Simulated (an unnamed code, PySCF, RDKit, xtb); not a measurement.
# GeNHS: a search for the lowest isomer, part 2 of 2

Only the formula GeNHS is given. Aim: find the structure of lowest free energy at 298.15 K, then its properties.

xtb, the unnamed code and PySCF; isolated molecules. Earlier steps stand in the parts before.

## 12. Free energies and the winner

Energies in kcal/mol from c598; G adds the thermal terms to the CCSD(T)/def2-TZVPP energy. The columns left of the relaxed level are at the tight-binding geometries.

| label | SMILES | spin | GFN2-xTB | HF/STO-3G | r2SCAN-D4/def2-SVP | r2SCAN-D4/def2-TZVP | HF/def2-TZVPP | MP2/def2-TZVPP | CCSD(T)/def2-TZVPP | G | share at equilibrium | T1 |
| --- | --- | --- | --- | --- | --- | --- | --- | --- | --- | --- | --- | --- |
| c598 | [NH]1[S][Ge]1 ‡ | singlet | 0.0 | 0.0 | 0.0 | 0.0 | 0.0 | 0.0 | 0.0 | 0.0 | 77.8 % | 0.018 |
| c710a | [NH]=[Ge]=[S] | singlet | 9.1 | 30.6 | -0.6 | 1.9 | 4.7 | -2.4 | 1.1 | 0.7 | 22.2 % | 0.020 |
| c770 | [SH][N][Ge] ‡ | singlet | 8.2 | -0.6 | 4.9 | 9.0 | 9.9 | 6.7 | 8.7 | 7.4 | < 0.1 % | 0.021 |

‡ marks the bonded skeleton alone, with all bonds drawn single: no Lewis structure was assigned that passes a check against the bond lengths.

Lowest found: c598, `[NH]1[S][Ge]1` ‡, a singlet of point group C1. Bond lengths: Ge1–N2 1.914 Å, Ge1–S3 2.167 Å, N2–S3 1.834 Å, N2–H4 1.023 Å. Angles: Ge1–N2–S3 70.6°, N2–Ge1–S3 53.0°, Ge1–S3–N2 56.4°, Ge1–N2–H4 110.5°, S3–N2–H4 106.7°.

```xyz
4

Ge   -0.2026    0.5102    0.4412
N     0.8096   -0.5850   -0.7580
S    -0.7208   -1.4702   -0.2707
H     1.5819   -1.0393   -0.2640
```

‡ marks the bonded skeleton alone, with all bonds drawn single: no Lewis structure was assigned that passes a check against the bond lengths.

## 13. Density, orbitals and dipole (PBE0/def2-TZVPD)

input.yaml

```yaml
crystal:
  periodic: [false, false, false]
  atoms:
    - {symbol: Ge, position_ang: [-0.202604, 0.510247, 0.441159]}
    - {symbol: N, position_ang: [0.809561, -0.584976, -0.758029]}
    - {symbol: S, position_ang: [-0.720794, -1.470186, -0.270673]}
    - {symbol: H, position_ang: [1.581946, -1.039265, -0.263996]}
basis:
  gaussian: {orbitals: def2-TZVPD}
hamiltonian: {xc: pbe0}
output: {forces: true, orbitals: {seedname: orbitals}}
```

The run is started by

```
dft run input.yaml --threads 2 --pin off --max-ram 4350MiB --events-out events.jsonl --progress --plain --runs-dir runs
```

Log, shortened:

```text
Warning: RAYON_NUM_THREADS=2 ignored (pool sized by the plan → 2); use --threads N
Functional definition: PBE0
  name "PBE0"
[...]
971 factors; their error is unknown
[...]
mean field -68847.69366652 eV, -2530.1060756018 hartree, gradient 1.4e-5 eV, S^2 0.000000; 0 other end points of the search recorded, 0 dependent functions left out
[...]
reference -68847.69369991 eV, -2530.1060768290 hartree; 28, 28 occupied and 118, 118 virtual orbitals, 971 factors
Total energy: -68847.69369991 eV, -2530.1060768290 hartree
Atom 0 at    -0.202604     0.510247     0.441159 Å, force     0.065513    -0.053643    -0.087899 eV/Å
Atom 1 at     0.809561    -0.584976    -0.758029 Å, force    -0.257229    -0.136108     0.270390 eV/Å
Atom 2 at    -0.720794    -1.470186    -0.270673 Å, force     0.251815     0.141012    -0.097093 eV/Å
Atom 3 at     1.581946    -1.039265    -0.263996 Å, force    -0.060099     0.048740    -0.085398 eV/Å
Dipole moment:     0.123218     0.285691     0.366955 e Å
```

Run time: 4.2 s. Hardware: 2 threads of Arm Neoverse V1, shared host.

## 14. Frequencies after a tight-binding relaxation (GFN2-xTB)

start.xyz

```xyz
4
c598
Ge    -0.202604     0.510247     0.441159
N      0.809561    -0.584976    -0.758029
S     -0.720794    -1.470186    -0.270673
H      1.581946    -1.039265    -0.263996
```

The run is started by

```
xtb start.xyz --gfn 2 --ohess tight
```

Log, shortened:

```text
* xtb version 6.7.1
[...]
          :  # basis functions                  25          :
[...]
          :  # electrons                        16          :
[...]
          :  Hamiltonian                  GFN2-xTB          :
[...]
          :  net charge                          0          :
          :  unpaired electrons                  0          :
[...]
   *** convergence criteria satisfied after 14 iterations ***
[...]
   *** GEOMETRY OPTIMIZATION CONVERGED AFTER 7 ITERATIONS ***
[...]
   *** convergence criteria satisfied after 3 iterations ***
[...]
         ::                     SUMMARY                     ::
         :::::::::::::::::::::::::::::::::::::::::::::::::::::
         :: total energy              -8.621243995559 Eh    ::
         :: gradient norm              0.000479163595 Eh/a0 ::
         :: HOMO-LUMO gap              2.059543347028 eV    ::
         ::.................................................::
         :: SCC energy                -8.653578552373 Eh    ::
         :: -> isotropic ES            0.000316939392 Eh    ::
         :: -> anisotropic ES         -0.000256766587 Eh    ::
         :: -> anisotropic XC          0.007648628507 Eh    ::
         :: -> dispersion             -0.002481669061 Eh    ::
         :: repulsion energy           0.032334556814 Eh    ::
         :: add. restraining           0.000000000000 Eh    ::
         :: total charge               0.000000000000 e     ::
         :::::::::::::::::::::::::::::::::::::::::::::::::::::
[...]
         8        2.0000           -0.3530271              -9.6064 (HOMO)
         9                         -0.2773404              -7.5468 (LUMO)
[...]
     #   Z          covCN         q      C6AA      α(0)
     1  32          1.723     0.342   247.696    32.901
     2   7          2.595    -0.322    28.308     7.902
     3  16          1.797    -0.182   148.768    20.530
     4   1          0.860     0.162     1.320     1.800
[...]
molecular dipole:
                 x           y           z       tot (Debye)
 q only:        0.102       0.863       0.651
   full:        0.379       1.172       0.874       3.840
molecular quadrupole (traceless):
[...]
          | TOTAL ENERGY               -8.621243995559 Eh   |
          | TOTAL ENTHALPY             -8.601843981969 Eh   |
          | TOTAL FREE ENERGY          -8.633947502986 Eh   |
          | GRADIENT NORM               0.000479239359 Eh/α |
[...]
```

## 15. Electronic excitations (TD-PBE0/def2-SVPD)

An in-house driver calls PySCF's response routines at TD-PBE0/def2-SVPD; it has no typed input.

Log:

```text
coarse grid: 21328 points
cycle   1  E = -2529.5926409226  dE = -3.874e-01  |g| = 4.692e-01  |ddm| = 2.471e+00
cycle   2  E = -2529.4388421088  dE =  1.538e-01  |g| = 8.735e-01  |ddm| = 1.791e+00
cycle   3  E = -2529.6435753803  dE = -2.047e-01  |g| = 9.537e-02  |ddm| = 1.143e+00
cycle   4  E = -2529.6459602750  dE = -2.385e-03  |g| = 2.650e-02  |ddm| = 1.432e-01
cycle   5  E = -2529.6461664533  dE = -2.062e-04  |g| = 9.888e-03  |ddm| = 4.113e-02
cycle   6  E = -2529.6461883870  dE = -2.193e-05  |g| = 4.881e-03  |ddm| = 1.534e-02
cycle   7  E = -2529.6461946237  dE = -6.237e-06  |g| = 4.799e-04  |ddm| = 6.289e-03
final grid: 41152 points
cycle   8  E = -2529.6461577488  dE = -6.228e-08  |g| = 5.125e-04  |ddm| = 1.688e-03
cycle   9  E = -2529.6461576482  dE =  1.006e-07  |g| = 7.886e-04  |ddm| = 1.581e-03
cycle  10  E = -2529.6461578298  dE = -1.816e-07  |g| = 9.175e-05  |ddm| = 1.026e-03
cycle  11  E = -2529.6461578330  dE = -3.172e-09  |g| = 4.021e-05  |ddm| = 1.664e-04
cycle  12  E = -2529.6461578335  dE = -4.552e-10  |g| = 1.555e-05  |ddm| = 6.347e-05
converged SCF energy = -2529.6461578335

Static polarisability (au): isotropic 57.644, principal 45.344 53.806 73.784

Singlet excitations
state   eV       nm        f      main configurations
  1   2.6903    460.9   0.00386   H->L 0.97
  2   3.9768    311.8   0.00505   H-1->L 0.93
  3   4.2264    293.4   0.00383   H->L+2 0.74, H->L+1 0.19
  4   4.5075    275.1   0.01202   H->L+1 0.74, H->L+2 0.21
  5   4.5382    273.2   0.03536   H-2->L 0.89
  6   5.7421    215.9   0.00084   H-1->L+2 0.54, H-3->L 0.33
  7   5.8230    212.9   0.00174   H-3->L 0.46, H-1->L+1 0.43
  8   5.9989    206.7   0.02367   H->L+3 0.54, H->L+4 0.43

Triplet excitations (Tamm-Dancoff, eV): 2.1460 3.2034 3.5029
```

The roots found:

| excited state | energy (eV) | strength |
| --- | --- | --- |
| 1 | 2.690 | 0.0039 |
| 2 | 3.977 | 0.0050 |
| 3 | 4.226 | 0.0038 |
| 4 | 4.508 | 0.0120 |
| 5 | 4.538 | 0.0354 |
| 6 | 5.742 | 0.0008 |
| 7 | 5.823 | 0.0017 |
| 8 | 5.999 | 0.0237 |

## 16. NMR shieldings (GIAO PBE0/pcSseg-1)

An in-house driver calls PySCF's response routines at GIAO PBE0/pcSseg-1; it has no typed input.

Log:

```text
coarse grid: 21328 points
cycle   1  E = -2529.7341877542  dE = -4.292e-01  |g| = 8.890e-01  |ddm| = 2.164e+00
cycle   2  E = -2529.5017323217  dE =  2.325e-01  |g| = 1.254e+00  |ddm| = 1.622e+00
cycle   3  E = -2529.7950562953  dE = -2.933e-01  |g| = 2.581e-01  |ddm| = 1.354e+00
cycle   4  E = -2529.8169753164  dE = -2.192e-02  |g| = 6.042e-02  |ddm| = 3.832e-01
cycle   5  E = -2529.8177638220  dE = -7.885e-04  |g| = 2.743e-02  |ddm| = 8.329e-02
cycle   6  E = -2529.8179321233  dE = -1.683e-04  |g| = 9.710e-03  |ddm| = 2.849e-02
cycle   7  E = -2529.8179536479  dE = -2.152e-05  |g| = 1.140e-03  |ddm| = 9.706e-03
cycle   8  E = -2529.8179542166  dE = -5.688e-07  |g| = 4.304e-04  |ddm| = 2.156e-03
final grid: 41152 points
cycle   9  E = -2529.8179338255  dE = -1.889e-08  |g| = 5.845e-04  |ddm| = 1.467e-03
cycle  10  E = -2529.8179335529  dE =  2.726e-07  |g| = 1.168e-03  |ddm| = 1.938e-03
cycle  11  E = -2529.8179339332  dE = -3.803e-07  |g| = 1.299e-04  |ddm| = 1.207e-03
cycle  12  E = -2529.8179339373  dE = -4.187e-09  |g| = 4.094e-05  |ddm| = 1.418e-04
cycle  13  E = -2529.8179339379  dE = -5.339e-10  |g| = 1.673e-05  |ddm| = 6.054e-05
converged SCF energy = -2529.8179339379

GIAO shielding tensors (ppm)
atom      isotropic    diamagn.    paramagn.     s11        s22        s33       span
  0 Ge     893.537    2755.526   -1861.990   -166.415    623.964   2223.061   2389.476
  1 N      214.202     317.861    -103.659     91.616    235.972    315.019    223.404
  2 S      346.929    1054.862    -707.932   -169.223    278.543    931.469   1100.692
  3 H       30.401      31.141      -0.740     21.023     27.090     43.090     22.067
```

Isotropic shieldings (absolute, not shifts):

| atoms | shielding (ppm) |
| --- | --- |
| Ge1 | 893.5 |
| N2 | 214.2 |
| S3 | 346.9 |
| H4 | 30.40 |

## 17. The cation at the same geometry (PBE0/def2-TZVPD)

input.yaml

```yaml
basis:
  gaussian:
    orbitals: def2-TZVPD
crystal:
  periodic: [false, false, false]
  atoms:
    - {symbol: Ge, position_ang: [-0.202604, 0.510247, 0.441159]}
    - {symbol: N, position_ang: [0.809561, -0.584976, -0.758029]}
    - {symbol: S, position_ang: [-0.720794, -1.470186, -0.270673]}
    - {symbol: H, position_ang: [1.581946, -1.039265, -0.263996]}
magnetization:
  spin_polarized: true
  initial_magnetization: 1
total_charge: 1
hamiltonian:
  xc: {name: PBE0}
```

The run is started by

```
dft run input.yaml --threads 2 --pin off --max-ram 4350MiB --events-out events.jsonl --progress --plain --runs-dir runs
```

Log:

```text
Warning: RAYON_NUM_THREADS=2 ignored (pool sized by the plan → 2); use --threads N
[... 2 set-up lines as earlier in the session ...]
  parameter a = 0.25
  parameter kappa = 0.804
  parameter beta = 0.06672455060314922
  exchange = (1 - a)*pbe_x(kappa = kappa, mu = beta*pi^2/3) + a*exact_x
  correlation = pbe_c(beta = beta)
971 factors; their error is unknown
mean field evaluation 1: about -68817.1999 eV, gradient 6.7e1 eV
mean field evaluation 2: about -68691.0580 eV, gradient 1.3e2 eV
mean field evaluation 4: about -68836.6919 eV, gradient 1.8e1 eV
mean field evaluation 8: about -68838.7389 eV, gradient 7.0e-1 eV
mean field evaluation 16: about -68839.0166 eV, gradient 7.5e-3 eV
mean field evaluation 32: about -68839.0009 eV, gradient 1.2e0 eV
mean field -68839.01663409 eV, -2529.7872005413 hartree, gradient 2.6e-5 eV, S^2 0.767039; 2 other end points of the search recorded, 0 dependent functions left out
reference -68839.01665803 eV, -2529.7872014214 hartree; 28, 27 occupied and 118, 119 virtual orbitals, 971 factors
Total energy: -68839.01665803 eV, -2529.7872014214 hartree
```

Run time: 8.7 s. Hardware: 2 threads of Arm Neoverse V1, shared host; peak memory 0.44 GiB.

Difference from the parent: 8.68 eV.

## 18. The anion at the same geometry (PBE0/def2-TZVPD)

input.yaml: that of step 17 with these lines changed.

```diff
@@ -1,4 +1 @@
-basis:
-  gaussian:
-    orbitals: def2-TZVPD
 crystal:
@@ -10,2 +7,6 @@
     - {symbol: H, position_ang: [1.581946, -1.039265, -0.263996]}
+basis:
+  gaussian:
+    orbitals: def2-TZVPD
+total_charge: -1
 magnetization:
@@ -13,4 +14,5 @@
   initial_magnetization: 1
-total_charge: 1
 hamiltonian:
-  xc: {name: PBE0}
+  xc: pbe0
+scf:
+  lower_state_search: "off"
```

The run is started by

```
dft run input.yaml --threads 2 --pin off --max-ram 4350MiB --events-out events.jsonl --progress --plain --runs-dir runs
```

Log, shortened:

```text
Warning: RAYON_NUM_THREADS=2 ignored (pool sized by the plan → 2); use --threads N
[... 2 set-up lines as earlier in the session ...]
[...]
971 factors; their error is unknown
[...]
mean field -68848.45888758 eV, -2530.1341969571 hartree, gradient 6.6e-6 eV, S^2 0.755545; 0 other end points of the search recorded, 0 dependent functions left out
reference -68848.45892258 eV, -2530.1341982434 hartree; 29, 28 occupied and 117, 118 virtual orbitals, 971 factors
Total energy: -68848.45892258 eV, -2530.1341982434 hartree
Checks for a lower state left out: stability, starts, cluster_reference, orbital_swaps, neighbouring_geometries, increment
```

Wall time 4.5 s (2 threads of Arm Neoverse V1, shared host).

Parent less the species with the added electron: 0.77 eV.

## 19. The triplet at the same geometry (PBE0/def2-TZVPD)

input.yaml

```yaml
crystal:
  periodic: [false, false, false]
  atoms:
    - {symbol: Ge, position_ang: [-0.202604, 0.510247, 0.441159]}
    - {symbol: "N", position_ang: [0.809561, -0.584976, -0.758029]}
    - {symbol: S, position_ang: [-0.720794, -1.470186, -0.270673]}
    - {symbol: H, position_ang: [1.581946, -1.039265, -0.263996]}
basis:
  gaussian:
    orbitals: def2-TZVPD
magnetization:
  spin_polarized: true
  initial_magnetization: 2
hamiltonian:
  xc: {name: PBE0}
```

The run is started by

```
dft run input.yaml --threads 2 --pin off --max-ram 4350MiB --events-out events.jsonl --progress --plain --runs-dir runs
```

Log, shortened:

```text
Warning: RAYON_NUM_THREADS=2 ignored (pool sized by the plan → 2); use --threads N
[... 7 set-up lines as earlier in the session ...]
971 factors; their error is unknown
mean field evaluation 1: about -68834.9957 eV, gradient 4.6e1 eV
mean field evaluation 2: about -68774.7483 eV, gradient 1.0e2 eV
mean field evaluation 4: about -68843.1099 eV, gradient 1.7e1 eV
mean field evaluation 8: about -68845.2389 eV, gradient 4.9e-1 eV
mean field evaluation 16: about -68845.5078 eV, gradient 9.4e-3 eV
mean field evaluation 32: about -68845.4936 eV, gradient 1.1e0 eV
mean field -68845.50778915 eV, -2530.0257460902 hartree, gradient 3.7e-5 eV, S^2 2.012688; 4 other end points of the search recorded, 0 dependent functions left out
reference -68845.50782719 eV, -2530.0257474881 hartree; 29, 27 occupied and 117, 119 virtual orbitals, 971 factors
Total energy: -68845.50782719 eV, -2530.0257474881 hartree
```

Run time: 9.9 s. Hardware: 2 threads of Arm Neoverse V1, shared host; peak memory 0.45 GiB.

It lies 2.19 eV above the singlet.

## 20. Stability of the closed-shell solution (PBE0/def2-SVP)

geometry.xyz

```xyz
4
GeHNS
Ge    -0.202604     0.510247     0.441159
N      0.809561    -0.584976    -0.758029
S     -0.720794    -1.470186    -0.270673
H      1.581946    -1.039265    -0.263996
```

run.py

```python
# [NH]1[S+]=[Ge-]1
from pyscf import gto, dft

mol = gto.M(
    atom='geometry.xyz',
    verbose=3,
    charge=0,
    spin=0,
    basis='def2-svp',
    max_memory=3100,
)

ks = dft.RKS(mol)
ks.xc = 'pbe0'
ks = ks.density_fit(auxbasis='def2-universal-jkfit')
ks.max_cycle = 100
ks.grids.level = 3
ks.kernel()
if not ks.converged:
    ks = ks.newton().run(ks.mo_coeff, ks.mo_occ)

energy = ks.e_tot
print('E(%s) = %.9f' % ('PBE0', energy))
mo_i, mo_e, stable_i, stable_e = ks.stability(internal=True, external=True, return_status=True)
print('stable: internal', stable_i, 'external', stable_e)
```

The run is started by

```
OMP_NUM_THREADS=2 python run.py
```

Log:

```text
converged SCF energy = -2529.6311301642
E(PBE0) = -2529.631130164
<class 'pyscf.df.df_jk.DFRKS'> wavefunction is stable in the internal stability analysis
<class 'pyscf.df.df_jk.DFRKS'> wavefunction is stable in the real -> complex stability analysis
<class 'pyscf.df.df_jk.DFRKS'> wavefunction is stable in the RHF/RKS -> UHF/UKS stability analysis
stable: internal True external True
```

## 21. Results

What follows sums up all 2 parts.

```
                                                      quantity                                                                               value
                                        lowest structure found                                                        [NH]1[S][Ge]1 ‡, singlet, C1
                                                 next finalist                                    [NH]=[Ge]=[S], singlet, 0.7 kcal/mol higher in G
                     share at equilibrium, among the finalists                                                                              77.8 %
                                                        funnel  23 starts, 10 minima at GFN2-xTB, 7 screening runs, 1 rescued, 3 relaxed, 3 ranked
harmonic wavenumbers, lowest and highest (r2SCAN-D4/def2-TZVP)                                                                   400 and 3408 cm⁻¹
                           rotational constants, same geometry                                                         0.5363, 0.1535, 0.1207 cm⁻¹
                               dipole moment (PBE0/def2-TZVPD)                                                                              2.31 D
                                 HOMO energy (PBE0/def2-TZVPD)                                                                            -6.54 eV
                                 LUMO energy (PBE0/def2-TZVPD)                                                                            -2.62 eV
                               HOMO–LUMO gap (PBE0/def2-TZVPD)                                                                             3.92 eV
                         lowest excitation (TD-PBE0/def2-SVPD)                                                                 2.69 eV (f = 0.004)
                  strongest of the states computed, same level                                                                 4.54 eV (f = 0.035)
           lowest triplet excitation, same level, Tamm-Dancoff                                                                             2.15 eV
                                    vertical ionisation energy                                                                             8.68 eV
                                    vertical electron affinity                                                                             0.77 eV
                                 vertical triplet less singlet                                                                            +2.19 eV
```

What this shows: The lowest structure found is `[NH]1[S][Ge]1` ‡. Its margin of 0.7 kcal/mol is inside the likely error of CCSD(T)/def2-TZVPP with harmonic terms (about 2 kcal/mol), so the order of the first two is not settled. GFN2-xTB, r2SCAN-D4/def2-TZVP and HF/def2-TZVPP already put its bonding pattern lowest among the structures in one piece; HF/STO-3G favours the singlet [SH][N][Ge] ‡; r2SCAN-D4/def2-SVP and MP2/def2-TZVPP favour the singlet [NH]=[Ge]=[S]. A large T1 diagnostic among the finalists warns that one reference determinant may not suffice. It concerns: the finalist [SH][N][Ge] ‡ (singlet). The search is not exhaustive (a finite list of starts, one conformer a finalist), so a lower isomer can't be ruled out.

‡ marks the bonded skeleton alone, with all bonds drawn single: no Lewis structure was assigned that passes a check against the bond lengths.
